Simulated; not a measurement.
# CaY3: further runs on a relaxed guess

The task, for CaY3: see whether it has a gap, which orbitals make up the states near it and how charge is shared, tighten the relaxation, test it by its phonons and get its elastic tensor.

Program: an electronic-structure code. Level of theory: DFT PBE, scalar-relativistic, plane waves, PAW. These are calculated values, not measurements.

## (1) The structure to begin with

The structure is hexagonal, space group P-6m2 (No. 187). The conventional cell has a = 3.671 Å, b = 3.671 Å, c = 11.852 Å, α = 90.00°, β = 90.00°, γ = 120.00°. Around Ca (site symmetry -6m2) lie 6 Ca at 3.67 Å and 6 Y at 3.78 Å. Y (site symmetry 3m) has 9 Y at 3.51 to 3.67 Å and 3 Ca at 3.78 Å as nearest neighbours. Y (site symmetry -6m2) has 12 Y at 3.51 to 3.67 Å as nearest neighbours.

Structure file:

```xyz
4
Lattice="3.6710 0.0000 0.0000 -1.8355 3.1792 0.0000 0.0000 0.0000 11.8519" Properties=species:S:1:pos:R:3 pbc="T T T"
Ca    0.0000    2.1194    5.9260
Y     0.0000    0.0000    9.0521
Y     0.0000    2.1194    0.0000
Y     0.0000    0.0000    2.7998
```

The cell was relaxed beforehand at this level, from a generated guess; it is a trial structure. At a tolerance of 0.05 Å it has space group P-6m2 (No. 187); it has 34.58 Å³/atom, an uncorrected energy of +0.05 eV/atom over the elements.

## (2) Bands, states and charges

Input file input.yaml:

```yaml
crystal:
  lattice:
    - [3.6709858211, 0.0, 0.0]
    - [-1.8354929106, 3.179166978, 0.0]
    - [0.0, 0.0, 11.8519327807]
  atoms:
    - { symbol: Ca, position: [0.3333333333, 0.6666666667, 0.5] }
    - { symbol: "Y", position: [0.0, 0.0, 0.7637658788] }
    - { symbol: "Y", position: [0.3333333333, 0.6666666667, 0.0] }
    - { symbol: "Y", position: [0.0, 0.0, 0.2362341212] }
basis:
  ecutwfc: 420
kpoints:
  mp_grid: { grid: [12, 12, 4] }
  band_path:
    path:
      - [[0.0, 0.0, 0.0], [0.5, 0.0, 0.0], [0.33333333, 0.33333333, 0.0], [0.0, 0.0, 0.0], [0.0, 0.0, 0.5], [0.5, 0.0, 0.5], [0.33333333, 0.33333333, 0.5], [0.0, 0.0, 0.5]]
      - [[0.5, 0.0, 0.5], [0.5, 0.0, 0.0]]
      - [[0.33333333, 0.33333333, 0.5], [0.33333333, 0.33333333, 0.0]]
    npoints: 14
hamiltonian:
  xc: pbe
scf:
  occupations: { method: gaussian, width: 0.1 }
  n_extra_bands: 10
output:
  forces: true
  stress: true
  eigenvalues: true
  populations: true
  dos: { projected: true, de: 0.02, nscf_kmesh: { grid: [15, 15, 5] } }
  bader: true
  write_density: true
  write_potential: true
  elf: true
  volumetric_format: npy
```

Run with:

```console
> dft run input.yaml --threads 1 --pin off --max-ram 2560MiB --backend cpu --events-out ev --progress --plain --runs-dir out
```

Standard output:

```text
Warning: RAYON_NUM_THREADS=1 ignored (pool sized by the plan → 1); use --threads N
scf.n_extra_bands = 10 over 22 filled bands (N_el = 43.0): the run solves 32 bands
Engine: dft, aarch64-unknown-linux-gnu
Pseudopotentials: kind: paw
Pseudopotential: Ca, paw, valence charge 10, recommended cutoff 420 eV (normal), Ca.paw
Pseudopotential: Y, paw, valence charge 11, recommended cutoff 420 eV (normal), Y.paw
Functional definition: PBE
  parameter kappa = 0.804
  parameter beta = 0.06672455060314922
  exchange = pbe_x(kappa = kappa, mu = beta*pi^2/3)
  correlation = pbe_c(beta = beta)
Crystal: 4 atoms, lattice volume = 138.320 Å³
Basis set: ecut = 420 eV, 2727 PW (Γ), exchange–correlation on 50×50×160 points (8 copies of the dense FFT grid, shifted against one another)
Bands: 32, of which v1, the nominal top of the filled ones, is band 22 counted from 1 (21 counted from 0)
Symmetry: 12 space group operations
Space group: P-6m2 (ITA 187), of the structure as read, at distance tolerance 5.2e-5 Å
k-points: 57 of 576 (time reversal used)
Non-local potential: Ca, projectors of the file, l = 0: 3, l = 1: 2, l = 2: 2
Non-local potential: Y, projectors of the file, l = 0: 3, l = 1: 2, l = 2: 2, l = 3: 1
PAW form: soft (Blöchl's): semilocal exchange-correlation on the pseudo side does not see the compensation charge
PAW one-centre angular grid: Ca, 110 points (default); XC on 64 Gauss nodes
PAW one-centre angular grid: Y, 590 points (default); XC on 64 Gauss nodes
Initial density: superposition of atomic densities (neutral atoms: chi_scale 0, normalization atom), corrected by the library's trained network
Initial wavefunctions: pseudopotential atomic-orbital guess
Functional: x = pbe(κ = 0.804, μ = 0.2195149727645171), c = pbe(β = 0.06672455060314922)
SCF iter   1: F=—  HF=-13362.695371 eV  |F-HF|=—  |Δ(HF+E_count)|=         —  Δρ=3.96e-3  dr2=3.19e-1  ethr=1.77e-3  ⟨swp⟩=8.2  Hψ=9792  notcnv=0
preconditioner: auto → Kerker (q_TF=auto, 2.246 Å⁻¹)  [metal: Δε(μ)=0.009 eV  Ē_g=2.966 eV  σ=0.100 eV  W_gap=0.05  n_scr=38 (ndim 8)  ℏωp=10.5 eV  f_vac=0.000  D(μ)=6.81/eV (n_scr^D=64)]
SCF iter   2: F=—  HF=-13362.692862 eV  |F-HF|=—  |Δ(HF+E_count)|=   2.51e-3  Δρ=1.75e-3  dr2=5.93e-3  ethr=7.42e-4  ⟨swp⟩=1.0  Hψ=2280  notcnv=0  defer=2
SCF iter   3: F=—  HF=-13362.692933 eV  |F-HF|=—  |Δ(HF+E_count)|=   7.12e-5  Δρ=1.12e-3  dr2=2.85e-3  ethr=1.38e-5  ⟨swp⟩=1.0  Hψ=1686  notcnv=0  defer=2
SCF iter   4: F=—  HF=-13362.692850 eV  |F-HF|=—  |Δ(HF+E_count)|=   8.34e-5  Δρ=1.75e-4  dr2=9.63e-5  ethr=6.62e-6  ⟨swp⟩=1.6  Hψ=1886  notcnv=0  defer=2
SCF iter   5: F=—  HF=-13362.692830 eV  |F-HF|=—  |Δ(HF+E_count)|=   2.01e-5  Δρ=5.37e-5  dr2=7.74e-6  ethr=2.24e-7  ⟨swp⟩=1.5  Hψ=1737  notcnv=0  defer=2
SCF iter   6: F=—  HF=-13362.692831 eV  |F-HF|=—  |Δ(HF+E_count)|=   7.57e-7  Δρ=1.64e-5  dr2=1.59e-6  ethr=1.80e-8  ⟨swp⟩=1.9  Hψ=1886  notcnv=0  defer=2
SCF iter   7: F=—  HF=-13362.692831 eV  |F-HF|=—  |Δ(HF+E_count)|=   9.04e-9  Δρ=5.35e-6  dr2=3.35e-7  ethr=3.70e-9  ⟨swp⟩=1.7  Hψ=1774  notcnv=0  defer=2
SCF iter   8: F=-13362.692830 eV  HF=-13362.692830 eV  |F-HF|=4.82e-8  |Δ(HF+E_count)|=   1.81e-8  Δρ=1.63e-6  dr2=5.27e-8  ethr=2.33e-10  ⟨swp⟩=12.7  Hψ=10057  notcnv=0
SCF 1 converged in 8 iterations: F = -13362.692830 eV  dr2 = 5.27e-8
NSCF: frozen V_eff on 129 k-points
NSCF: frozen V_eff on 81 k-points
SCF converged after 8 iterations
Free energy (F): -13362.692830 eV
Harris-Foulkes:  -13362.692830 eV  (|F-HF|=4.82e-8)
Internal energy: -13362.655295 eV  (E = F + TS)
E sigma→0 (E₀):  -13362.674063 eV
Entropy (-TS):   -0.037535 eV (-9.384 meV/atom)
Fermi energy:    8.190372 eV
--- Per-component energies (eV) ---
  E_band       = -544.923490
  E_kinetic    = 1188.957891
  E_local      = -2754.960181  (includes V_loc(G=0)·N_el)
  E_nonlocal   = 214.167207
  E_hartree    = 897.950775
  E_xc         = -654.466911
  E_vxc        = -764.668928  (∫ρ·V_xc dr)
  E_paw        = -9334.348368  (= ΣΔE_a)
  E_vpaw       = -224.323589  (= ΣTr[D̂ρ^β])
  E_aug_tail   = 0.000003  (compensation charges beyond the density's cutoff)
  E_ewald      = -2919.955711
  E_smearing   = -0.037535  (= −TS)
  E_closure    = -0.000000  (closes the sum)
  Σ components = -13362.692830   (vs F -13362.692830, Δ=0.00e0)
--- Forces (eV/Å), atoms counted from 1 ---
  atom   1  Ca     0.00000000     0.00000000    -0.00000000
  atom   2  Y      0.00000000    -0.00000000    -0.00044104
  atom   3  Y     -0.00000000     0.00000000    -0.00000000
  atom   4  Y      0.00000000    -0.00000000     0.00044104
  max |Σ_I F_I| component: 4.63e-17 eV/Å
--- Stress (GPa, compression-positive) ---
       -0.005127      -0.000000      -0.000000
       -0.000000      -0.005127       0.000000
       -0.000000       0.000000       0.001088
  P = ⅓ Tr σ = -0.0031 GPa (-0.031 kbar)
--- Band table (eV; the first three rows and the last of 57) ---
  k-point 0: bands = ["-34.6585", "-34.6560", "-34.3100", "-33.3421", "-14.7973", "-14.6716", "-14.4679", "-14.4679", "-14.4633", "-14.4633", "-14.3265", "-14.2718", "-14.2718", "-14.2103", "-14.1290", "-14.1290", "3.6712", "4.8539", "5.0982", "6.4849", "8.4243", "9.2388", "9.5257", "9.8197", "9.8197", "9.8622", "9.8622", "10.2096", "10.2096", "10.2787", "10.9468", "10.9468"]
  k-point 1: bands = ["-34.6584", "-34.6560", "-34.3100", "-33.3421", "-14.7909", "-14.6828", "-14.4676", "-14.4676", "-14.4636", "-14.4636", "-14.3123", "-14.2718", "-14.2718", "-14.2197", "-14.1290", "-14.1290", "3.7551", "4.4494", "5.5496", "6.3827", "8.3316", "9.1980", "9.6910", "9.8176", "9.8176", "9.8542", "9.8542", "10.1992", "10.2267", "10.2267", "10.8733", "10.8733"]
  k-point 2: bands = ["-34.6584", "-34.6561", "-34.3100", "-33.3421", "-14.7832", "-14.6950", "-14.4672", "-14.4672", "-14.4640", "-14.4640", "-14.2948", "-14.2717", "-14.2717", "-14.2327", "-14.1290", "-14.1290", "3.9284", "4.1315", "5.9836", "6.1218", "8.2481", "9.1697", "9.8299", "9.8299", "9.8308", "9.8308", "9.9440", "10.0106", "10.2479", "10.2479", "10.8200", "10.8200"]
  k-point 56: bands = ["-34.6205", "-34.6204", "-34.2764", "-33.3181", "-14.7437", "-14.7150", "-14.7077", "-14.7005", "-14.6778", "-14.6268", "-14.4111", "-14.4028", "-14.3540", "-14.3098", "-14.2787", "-14.2488", "7.5729", "7.6120", "7.7425", "7.8083", "7.8628", "7.9927", "8.0110", "8.2076", "8.7400", "8.9022", "9.0590", "9.4754", "10.3798", "10.6467", "11.7824", "12.1602"]
--- Löwdin populations: 4 sites ---
  site symbol       q [e]
     0     Ca      9.0689
     1      Y     11.1776
     2      Y     10.9579
     3      Y     11.1776
  spilling = 0.014375 (of n_electrons = 43.000000)
--- Bader charges: 4 sites ---
  site symbol  charge [e]  shift [e] shared [e]
     0     Ca      0.7870     0.0000     0.7870
     1      Y     -0.3278     0.0000    -0.3476
     2      Y      0.0230     0.0000    -0.0918
     3      Y     -0.3277     0.0000    -0.3475
  maxima off the nuclei: 1, with 0.1544 electrons
  on the straight line to a nucleus their density falls by 1.5e-3 of itself; PAW files or a low cutoff
  can make one that falls by little (a run on other files and one at a higher cutoff tell): if they did, read the shared
  charge, to which what the maxima have on the atom's side is counted
  estimated error of the sums over rays = 5.9e-4 e
```

Wall time 93 s (1 thread of Arm Neoverse V2, shared host); peak memory 0.59 GiB.

Per atom:

| atom | Löwdin electrons |
| --- | --- |
| Ca1 | 9.07 |
| Y2 | 11.18 |
| Y3 | 10.96 |
| Y4 | 11.18 |

The Löwdin counts miss 0.62 of the 43 electrons, which the atomic orbitals do not span, so they are no charges.

From bands.tsv, the levels nearest the Fermi level at the path's corners, in eV from the Fermi level:

```
point  band 19  band 20  band 21  band 22  band 23  band 24  band 25  band 26
    Γ    -3.09    -1.71     0.23     1.05     1.33     1.63     1.63     1.67
    M    -1.35    -0.84    -0.55    -0.15     0.14     0.33     1.17     1.47
    K    -0.52    -0.45    -0.18    -0.08    -0.07     0.01     0.28     0.57
    Γ    -3.09    -1.71     0.23     1.05     1.33     1.63     1.63     1.67
    A    -2.21    -2.07     0.06     0.98     1.64     1.64     1.64     1.64
    L    -1.21    -0.88    -0.27    -0.20     0.04     0.04     1.39     1.42
    H    -0.45    -0.38    -0.33    -0.20    -0.18     0.02     0.55     0.71
    A    -2.21    -2.07     0.06     0.98     1.64     1.64     1.64     1.64
    L    -1.21    -0.88    -0.27    -0.20     0.04     0.04     1.39     1.42
    M    -1.35    -0.84    -0.55    -0.15     0.14     0.33     1.17     1.47
    H    -0.45    -0.38    -0.33    -0.20    -0.18     0.02     0.55     0.71
    K    -0.52    -0.45    -0.18    -0.08    -0.07     0.01     0.28     0.57
```

Counts of states by energy window (eV from the Fermi level), total and by projection:

```csv
from,to,total,Ca 4s,Y 5s,Y 4d
-4,-3,0.72,0.15,0.51,0.03
-3,-2,1.43,0.29,0.82,0.26
-2,-1,3.36,0.36,0.95,1.88
-1,0,5.23,0.24,0.36,4.11
0,1,5.65,0.11,0.20,4.09
1,2,8.28,0.10,0.31,5.64
```

The solved bands begin to run out at 2.6 eV, so nothing above is shown.

A further 32 or so states lie below the table's range.

Density in a lattice plane of the grid's cell (edges 3.67 and 11.85 Å, at 0.667 of the third edge), which holds Ca and Y.

Values in e/Å³, 12 rows by 6 columns:
```
0.10 0.26 0.57 0.27 0.10 0.09
0.12 0.11 0.11 0.11 0.12 0.15
0.20 0.10 0.10 0.10 0.20 0.40
0.08 0.08 0.07 0.07 0.08 0.09
0.07 0.16 0.36 0.16 0.07 0.07
0.12 2.59 6.77 2.67 0.14 0.06
0.07 0.16 0.36 0.16 0.07 0.07
0.08 0.08 0.07 0.07 0.08 0.09
0.20 0.10 0.10 0.10 0.20 0.40
0.12 0.11 0.11 0.11 0.12 0.15
0.10 0.26 0.57 0.27 0.10 0.09
0.20 2.51 3.32 2.52 0.23 0.10
```
Columns run along the first of these edges and rows up along the second, over one cell in 6 and 12 even steps from the bottom left corner. Atoms in the plane (fractional): Ca at (0.33, 0.50), Y at (0.33, 0.00).

ELF in the same plane.

Ten even steps from ' ' (0.07) to '@' (0.85):
```
  ++@@@@%%..::--
::  ....  ..====
..==****++::....
  ::##%%==  ..::
....++**::  ::--
  ::++**--      
--==========----
--        ..++**
  ==@@@@##  ..--
  %%@@@@@@::  ..
  ==@@@@##  ..--
--        ..++**
--==========----
  ::++**--      
....++**::  ::--
  ::##%%==  ..::
..==****++::....
::  ....  ..====
  ++@@@@%%..::--
..@@##++@@--....
```
Columns run along the first of these edges and rows up along the second, over one cell in 8 and 20 even steps from the bottom left corner. Atoms in the plane (fractional): Ca at (0.33, 0.50), Y at (0.33, 0.00).

Both are smooth fields of the valence electrons: close to the nuclei they are not physical.

Maxima of ELF outside the ion cores: 0.79 between the atoms, 2.1 Å from Y.

## (3) Changed: xc lda, hubbard.sites [{species: Y, l: d, u_eff: 2.0}], hubbard.double_counting fll, occupations.method methfessel_paxton, occupations.width 0.005, ecutwfc left out

Input file input.yaml:

```yaml
crystal:
  lattice:
    - [3.6709858211, 0.0, 0.0]
    - [-1.8354929106, 3.179166978, 0.0]
    - [0.0, 0.0, 11.8519327807]
  atoms:
    - { symbol: Ca, position: [0.3333333333, 0.6666666667, 0.5] }
    - { symbol: "Y", position: [0.0, 0.0, 0.7637658788] }
    - { symbol: "Y", position: [0.3333333333, 0.6666666667, 0.0] }
    - { symbol: "Y", position: [0.0, 0.0, 0.2362341212] }
kpoints:
  mp_grid: { grid: [12, 12, 4] }
hamiltonian:
  xc: lda
  hubbard: { sites: [{ species: "Y", l: d, u_eff: 2.0 }], double_counting: fll }
scf:
  occupations: { method: methfessel_paxton, width: 0.005 }
output:
  forces: true
  eigenvalues: true
  stress: true
```

Run with:

```console
> dft run input.yaml --threads 1 --pin off --max-ram 2560MiB --backend cpu --events-out ev --progress --plain --runs-dir out
```

Standard output (excerpt; [...] marks lines left out):

```text
Warning: RAYON_NUM_THREADS=1 ignored (pool sized by the plan → 1); use --threads N
Ca: projections on atomic orbitals take those of the free atom [Ne] 3s2 3p6 4s2, of charge +0.00 (hamiltonian.pseudopotentials.projection_atoms); the dataset's partial waves leave at most 2.9e-7 of an orbital's norm unspanned inside its sphere
[...]
  atom   2  Y      0.00000000    -0.00000000     0.06088790
  atom   3  Y     -0.00000000     0.00000000    -0.00000000
  atom   4  Y      0.00000000    -0.00000000    -0.06088790
[...]
--- Stress (GPa, compression-positive) ---
       -1.193363      -0.000000      -0.000000
       -0.000000      -1.193363       0.000000
       -0.000000       0.000000      -0.879481
  P = ⅓ Tr σ = -1.0887 GPa (-10.887 kbar)
--- Band table (eV; the first three rows and the last of 57) ---
[... band rows left out ...]
[...]
Occupation matrices written to <dir>
```

It took 21 s on 1 thread of Arm Neoverse V2, shared host; peak memory 0.52 GiB.

| run | ending | energy change | pressure (GPa) | gap (eV) | force (eV/Å) | cycles | time |
| --- | --- | --- | --- | --- | --- | --- | --- |
| step 2 | converged | - | 0.0 | 0.00 | 0.00 | 8 | 93 s |
| variant | converged | not comparable | -1.1 | 0.00 | 0.06 | 9 | 21 s |

Total energies don't compare across a change of functional; the pressure goes from 0.0 to -1.1 GPa and the largest force goes from 0.00 to 0.06 eV/Å. The Hubbard U and smearing changed too.

(Part 1 of 4 ends here.)
